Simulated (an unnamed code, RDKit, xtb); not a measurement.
# Isomers of C4H7BrOS, a sample narrowed down, part 2 of 2

Which of a sample of isomers of C4H7BrOS is the most stable in the gas at 298.15 K, and what are its properties? The sample is small against all isomers, and the most stable one of this formula need not be in it.

xtb, the unnamed code and PySCF; isolated molecules.

### Step 6. The relaxed candidates

| label | spin | r2SCAN-D4/def2-SVP (kcal/mol) | B3LYP/def2-SVP, relaxed (kcal/mol) | time |
| --- | --- | --- | --- | --- |
| c059b | singlet | 0.0 | 0.0 | 29 s |
| c395a | singlet | 33.8 | 33.5 | 46 s |
| c211a | singlet | 34.7 | 34.8 | 28 s |

c059b: Bond lengths: C1–C2 1.545 Å, C2–C3 1.509 Å, C3–C4 1.505 Å, C4–Br5 1.990 Å, C1–O6 1.410 Å, C3–S7 1.635 Å, O6–H8 0.968 Å, C1–H9 1.102 Å, C1–H10 1.108 Å, C2–H11 1.099 Å, C2–H12 1.105 Å, C4–H13 1.099 Å, C4–H14 1.094 Å. Some angles: C1–C2–C3 114.3°, C2–C1–O6 114.7°, C2–C3–C4 118.0°, C2–C3–S7 122.5°, C4–C3–S7 119.4°, C3–C4–Br5 113.3°, C1–C2–H11 108.3°, C1–C2–H12 108.6°, C3–C2–H11 108.8°, C3–C2–H12 109.0°.

c395a: Bond lengths: C1–C2 1.494 Å, C2–C3 1.338 Å, C2–Br5 1.934 Å, C3–S7 1.820 Å, C4–S7 1.842 Å, O6–S7 1.510 Å, C1–H8 1.099 Å, C1–H9 1.102 Å, C1–H10 1.102 Å, C3–H11 1.094 Å, C4–H12 1.099 Å, C4–H13 1.099 Å, C4–H14 1.100 Å. Some angles: C1–C2–C3 129.1°, C1–C2–Br5 114.1°, C3–C2–Br5 116.8°, C2–C3–S7 126.7°, C3–S7–C4 95.9°, C3–S7–O6 111.6°, C4–S7–O6 105.6°, C2–C1–H8 109.6°, C2–C1–H9 110.0°, C2–C1–H10 110.2°.

c211a: Bond lengths: C1–C2 1.330 Å, C3–C4 1.522 Å, C2–Br5 1.901 Å, C2–S7 1.837 Å, C3–S7 1.859 Å, O6–S7 1.510 Å, C1–H8 1.092 Å, C1–H9 1.096 Å, C3–H10 1.101 Å, C3–H11 1.101 Å, C4–H12 1.102 Å, C4–H13 1.100 Å, C4–H14 1.101 Å. Some angles: C1–C2–Br5 125.4°, C1–C2–S7 119.1°, Br5–C2–S7 115.2°, C4–C3–S7 109.0°, C2–S7–C3 96.9°, C2–S7–O6 105.9°, C3–S7–O6 105.3°, C2–C1–H8 122.5°, C2–C1–H9 117.4°, C3–C4–H12 111.7°.

### Step 7. Vibrations and thermal terms

The lowest few in one piece go on as finalists. In this search the thermal terms come from GFN2-xTB at its own nearest minimum. The first, c059b:

start.xyz

```xyz
14
c059b
C     -1.314317    -0.415202    -2.604082
C     -2.311707    -0.068175    -1.476651
C     -2.050240     1.256766    -0.804141
C     -0.774083     1.411143    -0.022378
Br    -0.547065     0.030932     1.393536
O      0.027880    -0.532859    -2.188047
S     -3.037128     2.547100    -0.991605
H      0.089163    -1.233391    -1.523216
H     -1.332828     0.379289    -3.366970
H     -1.671707    -1.342520    -3.093655
H     -3.324293    -0.054388    -1.904345
H     -2.278066    -0.870497    -0.717788
H      0.086871     1.251560    -0.686765
H     -0.726888     2.378639     0.485672
```

Command:

```bash
xtb start.xyz --gfn 2 --ohess tight
```

The log of the run:

```text
* xtb version 6.7.1
   ID    Z sym.   atoms
    1    6 C      1-4
    2   35 Br     5
    3    8 O      6
    4   16 S      7
    5    1 H      8-14

           -------------------------------------------------
          |                Calculation Setup                |
           -------------------------------------------------

          program call               : xtb start.xyz --gfn 2 --ohess tight
          coordinate file            : start.xyz
          omp threads                :                     4

           -------------------------------------------------
          |                 G F N 2 - x T B                 |
           -------------------------------------------------

      * Hamiltonian:
        H0-scaling (s, p, d)           1.850000    2.230000    2.230000
        zeta-weighting                 0.500000
      * Dispersion:
        s8                             2.700000
        a1                             0.520000
        a2                             5.000000
        s9                             5.000000
      * Repulsion:
        kExp                           1.500000    1.000000
        rExp                           1.000000
      * Coulomb:
        alpha                          2.000000
        third order                    shell-resolved
        anisotropic                    true
        a3                             3.000000
        a5                             4.000000
        cn-shift                       1.200000
        cn-exp                         4.000000
        max-rad                        5.000000

          ...................................................
          :                      SETUP                      :
          :.................................................:
          :  # basis functions                  47          :
          :  # atomic orbitals                  45          :
          :  # shells                           23          :
          :  # electrons                        42          :
          :  max. iterations                   250          :
          :  Hamiltonian                  GFN2-xTB          :
          :  restarted?                      false          :
          :  GBSA solvation                  false          :
          :  PC potential                    false          :
          :  electronic temp.          300.0000000     K    :
          :  accuracy                    1.0000000          :
          :  -> integral cutoff          0.2500000E+02      :
          :  -> integral neglect         0.1000000E-07      :
          :  -> SCF convergence          0.1000000E-05 Eh   :
          :  -> wf. convergence          0.1000000E-03 e    :
          :  Broyden damping             0.4000000          :
          :  net charge                          0          :
          :  unpaired electrons                  0          :
          ...................................................

[... 7 lines left out ...]
   *** convergence criteria satisfied after 15 iterations ***
[... 28 lines left out ...]
         :: total energy             -23.498002728543 Eh    ::
[... 32 lines left out ...]
          :   energy convergence         0.1000000E-05 Eh   :
          :   grad. convergence          0.8000000E-03 Eh/α :
[... 26 lines left out ...]
 * total energy  :   -23.4980027 Eh     change       -0.9228529E-10 Eh
[... 16 lines left out ...]
 * total energy  :   -23.4994027 Eh     change       -0.1399948E-02 Eh
[... 16 lines left out ...]
 * total energy  :   -23.4996034 Eh     change       -0.2007420E-03 Eh
[... 16 lines left out ...]
 * total energy  :   -23.4996586 Eh     change       -0.5517543E-04 Eh
[... 16 lines left out ...]
 * total energy  :   -23.4997000 Eh     change       -0.4136550E-04 Eh
[... 16 lines left out ...]
 * total energy  :   -23.4997131 Eh     change       -0.1311850E-04 Eh
[... 18 lines left out ...]
 * total energy  :   -23.4997175 Eh     change       -0.4378957E-05 Eh
[... 16 lines left out ...]
 * total energy  :   -23.4997182 Eh     change       -0.7442926E-06 Eh
[... 4 lines left out ...]
   *** GEOMETRY OPTIMIZATION CONVERGED AFTER 8 ITERATIONS ***
[... 2 lines left out ...]
 total energy gain   :        -0.0017155 Eh       -1.0765 kcal/mol
[... 15 lines left out ...]
 final structure:
[... 41 lines left out ...]
          |                Final Singlepoint                |
[... 18 lines left out ...]
          :  -> SCF convergence          0.1000000E-05 Eh   :
          :  -> wf. convergence          0.1000000E-03 e    :
[... 10 lines left out ...]
   *** convergence criteria satisfied after 3 iterations ***
[... 28 lines left out ...]
         :: total energy             -23.499718201674 Eh    ::
[... 23 lines left out ...]
writing file <hessian>, containing the non-mass-weighted Hessian matrix in atomic units (Eₕ/Bohr²).
[... 64 lines left out ...]
molecular dipole:
[... 94 lines left out ...]
          :  # imaginary freq.                       0      :
[... 9 lines left out ...]
    mode    ω/cm⁻¹     T·S(HO)/kcal·mol⁻¹    T·S(FR)/kcal·mol⁻¹   T·S(vib)
   ------------------------------------------------------------------------
       1     37.97    -1.59871 ( 24.96%)    -1.13781 ( 75.04%)    -1.25287
       2     55.50    -1.37478 ( 60.29%)    -1.02545 ( 39.71%)    -1.23606
       3    136.62    -0.84993 ( 98.24%)    -0.75870 (  1.76%)    -0.84832
       4    188.67    -0.66812 ( 99.51%)    -0.66310 (  0.49%)    -0.66809
       5    210.75    -0.60738 ( 99.68%)    -0.63032 (  0.32%)    -0.60745
       6    286.14    -0.44624 ( 99.91%)    -0.53974 (  0.09%)    -0.44633
   ------------------------------------------------------------------------

   temp. (K)  partition function   enthalpy   heat capacity  entropy
                                   cal/mol     cal/K/mol   cal/K/mol   J/K/mol
 298.15  VIB   399.                 3594.020     21.720     22.327
         ROT  0.834E+06              888.727      2.981     30.074
         INT  0.333E+09             4482.748     24.701     52.400
         TR   0.758E+26             1481.212      4.968     41.520
         TOT                        5963.9603    29.6688    93.9209   392.9650

       T/K    H(0)-H(T)+PV         H(T)/Eh          T*S/Eh         G(T)/Eh
   ------------------------------------------------------------------------
    298.15    0.950418E-02    0.112914E+00    0.446248E-01    0.682888E-01
   ------------------------------------------------------------------------

         :::::::::::::::::::::::::::::::::::::::::::::::::::::
         ::                  THERMODYNAMIC                  ::
         :::::::::::::::::::::::::::::::::::::::::::::::::::::
         :: total free energy         -23.431429413960 Eh   ::
         ::.................................................::
         :: total energy              -23.499718202054 Eh   ::
         :: zero point energy           0.103409453090 Eh   ::
         :: G(RRHO) w/o ZPVE           -0.035120664997 Eh   ::
         :: G(RRHO) contrib.            0.068288788094 Eh   ::
         :::::::::::::::::::::::::::::::::::::::::::::::::::::

optimized geometry written to: xtbopt.xyz

           -------------------------------------------------
          | TOTAL ENERGY              -23.499718202054 Eh   |
          | TOTAL ENTHALPY            -23.386804573326 Eh   |
          | TOTAL FREE ENERGY         -23.431429413960 Eh   |
          | GRADIENT NORM               0.000288094777 Eh/α |
          | HOMO-LUMO GAP               1.463058871914 eV   |
           -------------------------------------------------

------------------------------------------------------------------------
------------------------------------------------------------------------
 total:
```

### Step 8. Thermal terms of the finalists

As xtb prints them, at 298.15 K, with its own treatment of low modes:

| label | SMILES | spin | lowest mode (cm⁻¹) | zero-point (kcal/mol) | G − E (kcal/mol) |
| --- | --- | --- | --- | --- | --- |
| c059b | OCCC(=S)CBr | singlet | 38 | 64.9 | 42.9 |
| c395a | C/C(Br)=C\[S@](C)=O | singlet | 36 | 63.0 | 40.6 |
| c211a | C=C(Br)[S@](=O)CC | singlet | 54 | 63.2 | 40.8 |

### Step 9. The final energy

Single points at CCSD(T)/def2-SVP + MP2/def2-TZVPP - MP2/def2-SVP on the refined geometries decide the order.

c059b, CCSD(T)/def2-SVP:

input.yaml

```yaml
crystal:
  periodic: [false, false, false]
  atoms:
    - {symbol: C, position_ang: [-1.314317, -0.415202, -2.604082]}
    - {symbol: C, position_ang: [-2.311707, -0.068175, -1.476651]}
    - {symbol: C, position_ang: [-2.050240, 1.256766, -0.804141]}
    - {symbol: C, position_ang: [-0.774083, 1.411143, -0.022378]}
    - {symbol: Br, position_ang: [-0.547065, 0.030932, 1.393536]}
    - {symbol: O, position_ang: [0.027880, -0.532859, -2.188047]}
    - {symbol: S, position_ang: [-3.037128, 2.547100, -0.991605]}
    - {symbol: H, position_ang: [0.089163, -1.233391, -1.523216]}
    - {symbol: H, position_ang: [-1.332828, 0.379289, -3.366970]}
    - {symbol: H, position_ang: [-1.671707, -1.342520, -3.093655]}
    - {symbol: H, position_ang: [-3.324293, -0.054388, -1.904345]}
    - {symbol: H, position_ang: [-2.278066, -0.870497, -0.717788]}
    - {symbol: H, position_ang: [0.086871, 1.251560, -0.686765]}
    - {symbol: H, position_ang: [-0.726888, 2.378639, 0.485672]}
basis:
  gaussian:
    orbitals: def2-SVP
correlation:
  method: ccsd_t
  frozen_orbitals: {C: 1, S: 5, Br: 9, O: 1, H: 0}
```

Command:

```bash
dft run input.yaml --threads 4 --pin off --max-ram 7830MiB --events-out events.jsonl --progress --plain --runs-dir runs
```

The log of the run:

```text
Warning: RAYON_NUM_THREADS=4 ignored (pool sized by the plan → 4); use --threads N
Functional definition: HF
  name "HF"
  exchange = exact_x
  correlation = 0
1542 factors; integrals over basis functions are off by at most 1.3e-3 eV
mean field evaluation 1: about -87065.1660 eV, gradient 3.4e1 eV
mean field evaluation 2: about -87065.2888 eV, gradient 3.4e1 eV
mean field evaluation 4: about -87068.4681 eV, gradient 5.0e0 eV
mean field evaluation 8: about -87068.5504 eV, gradient 1.5e-1 eV
mean field evaluation 16: about -87068.4130 eV, gradient 1.4e0 eV
mean field -87068.55061490 eV, -3199.7102179142 hartree, gradient 7.7e-6 eV, S^2 0.000000; 0 other end points of the search recorded, 0 dependent functions left out; unrestricted orbitals would lower it
19 core orbitals not correlated: weight in the atoms' cores, before any rotation towards them, 1.000 or more for the frozen orbitals, at most 0.000 for the correlated occupied ones
reference -87068.55061490 eV, -3199.7102179142 hartree; 26, 26 occupied and 110, 110 virtual orbitals, 1542 factors
second order -30.00057913 eV of doubles, -0.00000000 eV of singles
cycle   1  -30.54642865 eV  change   -5.5e-1 eV  update   1.3e-1
cycle   2  -31.32434765 eV  change   -7.8e-1 eV  update   4.0e-2
cycle   3  -31.51918193 eV  change   -1.9e-1 eV  update   2.2e-2
cycle   4  -31.50878868 eV  change    1.0e-2 eV  update   6.6e-3
cycle   5  -31.50952196 eV  change   -7.3e-4 eV  update   3.2e-3
cycle   6  -31.51021622 eV  change   -6.9e-4 eV  update   1.1e-3
cycle   7  -31.50955913 eV  change    6.6e-4 eV  update   4.1e-4
cycle   8  -31.50941036 eV  change    1.5e-4 eV  update   1.7e-4
cycle   9  -31.50947002 eV  change   -6.0e-5 eV  update   6.8e-5
cycle  10  -31.50950088 eV  change   -3.1e-5 eV  update   2.6e-5
perturbative correction -1.03052720 eV, -0.0378711763 hartree
Total energy: -87101.09064298 eV, -3200.9060418900 hartree
```

Run time: 57 s. Hardware: 4 threads of Arm Neoverse V1, shared host; peak memory 1.5 GiB.

### Step 10. c059b at MP2/def2-TZVPP

Edit input.yaml of step 9 so:

```diff
@@ -19,5 +19,5 @@
   gaussian:
-    orbitals: def2-SVP
+    orbitals: def2-TZVPP
 correlation:
-  method: ccsd_t
+  method: mp2
   frozen_orbitals: {C: 1, S: 5, Br: 9, O: 1, H: 0}
```

Command:

```bash
dft run input.yaml --threads 4 --pin off --max-ram 7830MiB --events-out events.jsonl --progress --plain --runs-dir runs
```

The log of the run:

```text
Warning: RAYON_NUM_THREADS=4 ignored (pool sized by the plan → 4); use --threads N
Functional definition: HF
  name "HF"
  exchange = exact_x
  correlation = 0
2084 factors; integrals over basis functions are off by at most 9.0e-4 eV
mean field evaluation 1: about -87083.8872 eV, gradient 3.7e1 eV
mean field evaluation 2: about -87084.2780 eV, gradient 3.7e1 eV
mean field evaluation 4: about -87087.9926 eV, gradient 5.3e0 eV
mean field evaluation 8: about -87088.0838 eV, gradient 3.6e-1 eV
mean field evaluation 16: about -87088.0847 eV, gradient 2.7e-6 eV
mean field -87088.08466429 eV, -3200.4280809887 hartree, gradient 2.7e-6 eV, S^2 0.000000; 0 other end points of the search recorded, 0 dependent functions left out; unrestricted orbitals would lower it
19 core orbitals not correlated: weight in the atoms' cores, before any rotation towards them, 1.000 or more for the frozen orbitals, at most 0.000 for the correlated occupied ones
reference -87088.08466429 eV, -3200.4280809887 hartree; 26, 26 occupied and 298, 298 virtual orbitals, 2084 factors
second order -37.08635291 eV of doubles, -0.00000000 eV of singles
Total energy: -87125.17101720 eV, -3201.7909793200 hartree
```

It took 15 s on 4 threads of Arm Neoverse V1, shared host; peak memory 1.4 GiB.

### Step 11. c395a at CCSD(T)/def2-SVP

input.yaml

```yaml
basis:
  gaussian: {orbitals: def2-SVP}
crystal:
  periodic: [false, false, false]
  atoms:
    - {symbol: C, position_ang: [-0.583215, -0.426092, -1.103929]}
    - {symbol: C, position_ang: [-0.283058, 0.955713, -0.621133]}
    - {symbol: C, position_ang: [0.756202, 1.391183, 0.100460]}
    - {symbol: C, position_ang: [3.453827, 1.099189, -0.100715]}
    - {symbol: Br, position_ang: [-1.602029, 2.274152, -1.134721]}
    - {symbol: O, position_ang: [1.966701, -1.069903, 0.408223]}
    - {symbol: S, position_ang: [2.058984, 0.369072, 0.856401]}
    - {symbol: H, position_ang: [0.188314, -1.119163, -0.740153]}
    - {symbol: H, position_ang: [-0.607192, -0.444227, -2.205824]}
    - {symbol: H, position_ang: [-1.577889, -0.744820, -0.753233]}
    - {symbol: H, position_ang: [0.844939, 2.437670, 0.407095]}
    - {symbol: H, position_ang: [3.282980, 0.885875, -1.164762]}
    - {symbol: H, position_ang: [4.357520, 0.584293, 0.254080]}
    - {symbol: H, position_ang: [3.527745, 2.179785, 0.089367]}
correlation: {method: ccsd_t, frozen_orbitals: {C: 1, S: 5, Br: 9, O: 1, H: 0}}
```

Command:

```bash
dft run input.yaml --threads 4 --pin off --max-ram 7830MiB --events-out events.jsonl --progress --plain --runs-dir runs
```

The log of the run:

```text
Warning: RAYON_NUM_THREADS=4 ignored (pool sized by the plan → 4); use --threads N
Functional definition: HF
  name "HF"
  exchange = exact_x
  correlation = 0
1537 factors; integrals over basis functions are off by at most 1.2e-3 eV
mean field evaluation 1: about -87061.3457 eV, gradient 4.6e1 eV
mean field evaluation 2: about -87061.4780 eV, gradient 4.6e1 eV
mean field evaluation 4: about -87066.4433 eV, gradient 6.4e0 eV
mean field evaluation 8: about -87066.5680 eV, gradient 4.8e-1 eV
mean field evaluation 16: about -87061.3468 eV, gradient 4.6e1 eV
mean field -87066.56903071 eV, -3199.6373960383 hartree, gradient 1.5e-6 eV, S^2 0.000000; 0 other end points of the search recorded, 0 dependent functions left out
19 core orbitals not correlated: weight in the atoms' cores, before any rotation towards them, 1.000 or more for the frozen orbitals, at most 0.000 for the correlated occupied ones
reference -87066.56903071 eV, -3199.6373960383 hartree; 26, 26 occupied and 110, 110 virtual orbitals, 1537 factors
second order -30.19599569 eV of doubles, -0.00000000 eV of singles
cycle   1  -30.57014988 eV  change   -3.7e-1 eV  update   1.4e-1
cycle   2  -31.37796273 eV  change   -8.1e-1 eV  update   4.8e-2
cycle   3  -31.62372934 eV  change   -2.5e-1 eV  update   2.8e-2
cycle   4  -31.62134713 eV  change    2.4e-3 eV  update   7.9e-3
cycle   5  -31.62034646 eV  change    1.0e-3 eV  update   4.3e-3
cycle   6  -31.62208583 eV  change   -1.7e-3 eV  update   1.5e-3
cycle   7  -31.62158433 eV  change    5.0e-4 eV  update   7.1e-4
cycle   8  -31.62119814 eV  change    3.9e-4 eV  update   2.6e-4
cycle   9  -31.62125809 eV  change   -6.0e-5 eV  update   1.0e-4
cycle  10  -31.62130525 eV  change   -4.7e-5 eV  update   4.3e-5
perturbative correction -1.09448815 eV, -0.0402216975 hartree
Total energy: -87099.28482410 eV, -3200.8396792699 hartree
```

Wall time 57 s (4 threads of Arm Neoverse V1, shared host); peak memory 1.5 GiB.

For c059b, c211a the log finds that unrestricted Hartree-Fock orbitals lie lower, a sign to watch the closed-shell reference there.

### Step 12. The ranking

Energies in kcal/mol from c059b; G adds the thermal terms to the CCSD(T)/def2-SVP + MP2/def2-TZVPP - MP2/def2-SVP energy. The columns left of the relaxed level are at the tight-binding geometries.

| label | SMILES | spin | GFN2-xTB | HF/STO-3G | r2SCAN-D4/def2-SVP | B3LYP/def2-SVP | HF/def2-SVP | MP2/def2-SVP | CCSD(T)/def2-SVP + MP2/def2-TZVPP - MP2/def2-SVP | G | share at equilibrium | T1 |
| --- | --- | --- | --- | --- | --- | --- | --- | --- | --- | --- | --- | --- |
| c059b | OCCC(=S)CBr | singlet | 0.0 | 0.0 | 0.0 | 0.0 | 0.0 | 0.0 | 0.0 | 0.0 | 100.0 % | 0.012 |
| c395a | C/C(Br)=C\[S@](C)=O | singlet | 12.8 | 97.1 | 33.8 | 33.5 | 45.7 | 41.2 | 20.3 | 18.1 | < 0.1 % | 0.013 |
| c211a | C=C(Br)[S@](=O)CC | singlet | 17.1 | 99.8 | 34.7 | 34.8 | 46.2 | 40.7 | 20.7 | 18.6 | < 0.1 % | 0.014 |

Lowest found: c059b, `OCCC(=S)CBr`, a singlet. Bond lengths: C1–C2 1.545 Å, C2–C3 1.509 Å, C3–C4 1.505 Å, C4–Br5 1.990 Å, C1–O6 1.410 Å, C3–S7 1.635 Å, O6–H8 0.968 Å, C1–H9 1.102 Å, C1–H10 1.108 Å, C2–H11 1.099 Å, C2–H12 1.105 Å, C4–H13 1.099 Å, C4–H14 1.094 Å. Some angles: C1–C2–C3 114.3°, C2–C1–O6 114.7°, C2–C3–C4 118.0°, C2–C3–S7 122.5°, C4–C3–S7 119.4°, C3–C4–Br5 113.3°, C1–C2–H11 108.3°, C1–C2–H12 108.6°, C3–C2–H11 108.8°, C3–C2–H12 109.0°.

```xyz
14

C    -1.3143   -0.4152   -2.6041
C    -2.3117   -0.0682   -1.4767
C    -2.0502    1.2568   -0.8041
C    -0.7741    1.4111   -0.0224
Br   -0.5471    0.0309    1.3935
O     0.0279   -0.5329   -2.1880
S    -3.0371    2.5471   -0.9916
H     0.0892   -1.2334   -1.5232
H    -1.3328    0.3793   -3.3670
H    -1.6717   -1.3425   -3.0937
H    -3.3243   -0.0544   -1.9043
H    -2.2781   -0.8705   -0.7178
H     0.0869    1.2516   -0.6868
H    -0.7269    2.3786    0.4857
```

### Step 13. What came out

This closing draws on all 2 parts.

| quantity | value |
| --- | --- |
| lowest structure found | OCCC(=S)CBr, singlet |
| next finalist | C/C(Br)=C\[S@](C)=O, singlet, 18.1 kcal/mol higher in G |
| share at equilibrium, among the finalists | 100.0 % |
| funnel | 15 starts, 14 minima at GFN2-xTB, 10 screening runs, 3 relaxed, 3 ranked |

**Reading.** `OCCC(=S)CBr` comes out lowest. The margin of 18.1 kcal/mol over the next finalist is beyond the usual error of the last level; it says nothing of structures that weren't ranked. GFN2-xTB, HF/STO-3G, r2SCAN-D4/def2-SVP, B3LYP/def2-SVP, HF/def2-SVP and MP2/def2-SVP already put its bonding pattern lowest among the structures in one piece. 6 minima inside the window were never screened. The search is not exhaustive (a finite list of starts, one conformer a finalist), so a lower isomer can't be ruled out. Only 4 drawn patterns were tried, so whole families of isomers are missing, and the result ranks this sample alone. The lowest isomer need not be the one that is made and kept in a bottle, which depends on barriers.
